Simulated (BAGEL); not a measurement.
# [GeCl3]− (SMILES [Cl][Ge-]([Cl])[Cl]): HF/6-31G(d) (density fitting with qzvpp-jkfit, spherical functions)

What is the vertical ionisation energy of [GeCl3]− at HF/6-31G* (density fitting with qzvpp-jkfit, spherical functions)? 

Program for the calculation: BAGEL 1.2.2.

## (1) The structure to begin with

[GeCl3]− has 4 atoms, charge -1, and is taken as a singlet. SMILES: `[Cl][Ge-]([Cl])[Cl]`. The shape comes from GFN2-xTB, which is rough for such elements, and wasn't checked as a minimum.

Bond lengths: Ge1–Cl2 2.315 Å, Ge1–Cl3 2.314 Å, Ge1–Cl4 2.319 Å. Angles: Cl2–Ge1–Cl3 96.6°, Cl2–Ge1–Cl4 97.8°, Cl3–Ge1–Cl4 97.8°.

## (2) A single-point energy at HF/6-31G(d) (density fitting with qzvpp-jkfit, spherical functions)

Contents of input.json:

```json
{ "bagel": [

{
  "title": "molecule",
  "basis": "6-31gs.json",
  "df_basis": "qzvpp-jkfit",
  "angstrom": "true",
  "geometry": [
    { "atom": "Ge", "xyz": [      -0.027940,      -0.029210,       0.862750 ] },
    { "atom": "Cl", "xyz": [       2.010860,      -0.009880,      -0.232880 ] },
    { "atom": "Cl", "xyz": [      -0.954550,       1.764370,      -0.268570 ] },
    { "atom": "Cl", "xyz": [      -1.028380,      -1.725280,      -0.361300 ] }
  ]
},

{
  "title": "hf",
  "charge": -1
},

{
  "title": "print",
  "file": "orbitals.molden",
  "orbitals": "true"
}

]}
```

The basis set 6-31G* is read from a file made from the Basis Set Exchange's data (not shown).

Command:

```console
$ BAGEL_NUM_THREADS=1 BAGEL input.json > input.out
```

Output:

```text
* using 1 threads per process

  ===============================================================
  ===============================================================

  *** Geometry ***

  { "atom" : "Ge", "xyz" : [     -0.052799,     -0.055199,      1.630361 ] },
  { "atom" : "Cl", "xyz" : [      3.799975,     -0.018670,     -0.440079 ] },
  { "atom" : "Cl", "xyz" : [     -1.803838,      3.334176,     -0.507524 ] },
  { "atom" : "Cl", "xyz" : [     -1.943357,     -3.260307,     -0.682758 ] },

  Number of auxiliary basis functions:      650

  Since a DF basis is specified, we compute 2- and 3-index integrals:
    o Being stored without compression. Storage requirement is 0.038 GB

  Number of basis functions:       86
  Number of electrons      :       83

    * METHOD: MOLECULE                             0.40

  *** RHF ***

  === Nuclear Repulsion ===
   504.7687614008

      * DIIS with orbital gradients will be used.

  === RHF iteration (6-31gs.json) ===
      0      -3453.63409334          0.00694588           0.15
      1      -3453.71432908          0.00358400           0.14
      2      -3453.72992510          0.00076927           0.15
      3      -3453.73107203          0.00033428           0.14
      4      -3453.73138501          0.00007868           0.14
      5      -3453.73141170          0.00002649           0.14
      6      -3453.73141437          0.00000812           0.14
      7      -3453.73141453          0.00000112           0.14
      8      -3453.73141454          0.00000044           0.14
      9      -3453.73141454          0.00000014           0.14
     10      -3453.73141454          0.00000004           0.14
     11      -3453.73141454          0.00000001           0.14
    * SCF iteration converged.

    * Permanent dipole moment:
           (    0.029181,     0.027056,    -0.982857) a.u.

    * METHOD: HF                                   1.99

    * METHOD: PRINT                                0.01

  ===============================================================
```

Wall time 2.6 s (1 thread of Arm Neoverse V2, shared host); peak memory 0.18 GiB.

## (3) Doublet neutral GeCl3, same level

Contents of job.json:

```json
{ "bagel" : [

{
  "title" : "molecule",
  "basis" : "6-31gs.json",
  "df_basis" : "qzvpp-jkfit",
  "angstrom" : "true",
  "geometry" : [
    { "atom" : "Ge", "xyz" : [   -0.027940,   -0.029210,    0.862750 ] },
    { "atom" : "Cl", "xyz" : [    2.010860,   -0.009880,   -0.232880 ] },
    { "atom" : "Cl", "xyz" : [   -0.954550,    1.764370,   -0.268570 ] },
    { "atom" : "Cl", "xyz" : [   -1.028380,   -1.725280,   -0.361300 ] }
  ]
},
{
  "title" : "uhf",
  "charge" : 0,
  "nopen" : 1
},
{
  "title" : "print",
  "file" : "orbitals.molden",
  "orbitals" : "true"
}

]}
```

The basis set 6-31G* is read from a file made from the Basis Set Exchange's data (not shown).

Command:

```console
$ BAGEL_NUM_THREADS=1 BAGEL job.json > job.out
```

Output:

```text
* using 1 threads per process

  ===============================================================
  ===============================================================

  *** Geometry ***

  { "atom" : "Ge", "xyz" : [     -0.052799,     -0.055199,      1.630361 ] },
  { "atom" : "Cl", "xyz" : [      3.799975,     -0.018670,     -0.440079 ] },
  { "atom" : "Cl", "xyz" : [     -1.803838,      3.334176,     -0.507524 ] },
  { "atom" : "Cl", "xyz" : [     -1.943357,     -3.260307,     -0.682758 ] },

  Number of auxiliary basis functions:      650

  Since a DF basis is specified, we compute 2- and 3-index integrals:
    o Being stored without compression. Storage requirement is 0.038 GB

  Number of basis functions:       86
  Number of electrons      :       83

    * METHOD: MOLECULE                             0.40

  *** Open-shell HF ***

  === Nuclear Repulsion ===
   504.7687614008

      * DIIS with orbital gradients will be used.

  === UHF iteration (6-31gs.json) ===
      0      -3453.46044323          0.01759730           0.30
      1      -3453.55299286          0.01220353           0.29
      2      -3453.57997764          0.00793211           0.29
      3      -3453.59130495          0.00089556           0.29
      4      -3453.59209690          0.00042020           0.29
      5      -3453.59243561          0.00010014           0.29
      6      -3453.59245764          0.00003384           0.29
      7      -3453.59245973          0.00001484           0.29
      8      -3453.59246038          0.00000599           0.29
      9      -3453.59246061          0.00000266           0.29
     10      -3453.59246067          0.00000121           0.29
     11      -3453.59246069          0.00000076           0.29
     12      -3453.59246070          0.00000042           0.29
     13      -3453.59246070          0.00000016           0.29
     14      -3453.59246070          0.00000009           0.30
     15      -3453.59246070          0.00000006           0.30
     16      -3453.59246070          0.00000004           0.31
     17      -3453.59246070          0.00000002           0.30
     18      -3453.59246070          0.00000001           0.30
     19      -3453.59246070          0.00000001           0.30
    * SCF iteration converged.

    * S^2 (UHF) is 0.7775

    * Permanent dipole moment:
           (    0.050445,     0.052788,    -1.510546) a.u.

    * METHOD: UHF                                  6.18

    * METHOD: PRINT                                0.01

  ===============================================================
```

Run time: 6.9 s. Hardware: 1 thread of Arm Neoverse V2, shared host; peak memory 0.18 GiB.

## (4) Outcome

At HF/6-31G* (density fitting with qzvpp-jkfit, spherical functions):

| quantity | value |
| --- | --- |
| singlet [GeCl3]−: total energy | -3453.73141 Eh |
| singlet [GeCl3]−: HOMO energy | -4.71 eV |
| singlet [GeCl3]−: LUMO energy | 7.01 eV |
| singlet [GeCl3]−: HOMO–LUMO gap (to an unbound level, set by the basis) | 11.71 eV |
| doublet neutral GeCl3: total energy | -3453.59246 Eh |
| doublet neutral GeCl3: dipole moment | 3.84 D |
| doublet neutral GeCl3: ⟨S²⟩ | 0.777 |
| vertical detachment energy (to the doublet neutral) | 3.781 eV |

What this shows: The vertical ionisation energy comes to 3.78 eV (365 kJ/mol). The negative HOMO energy of the first species, 4.71 eV, lies 0.92 eV above that difference.
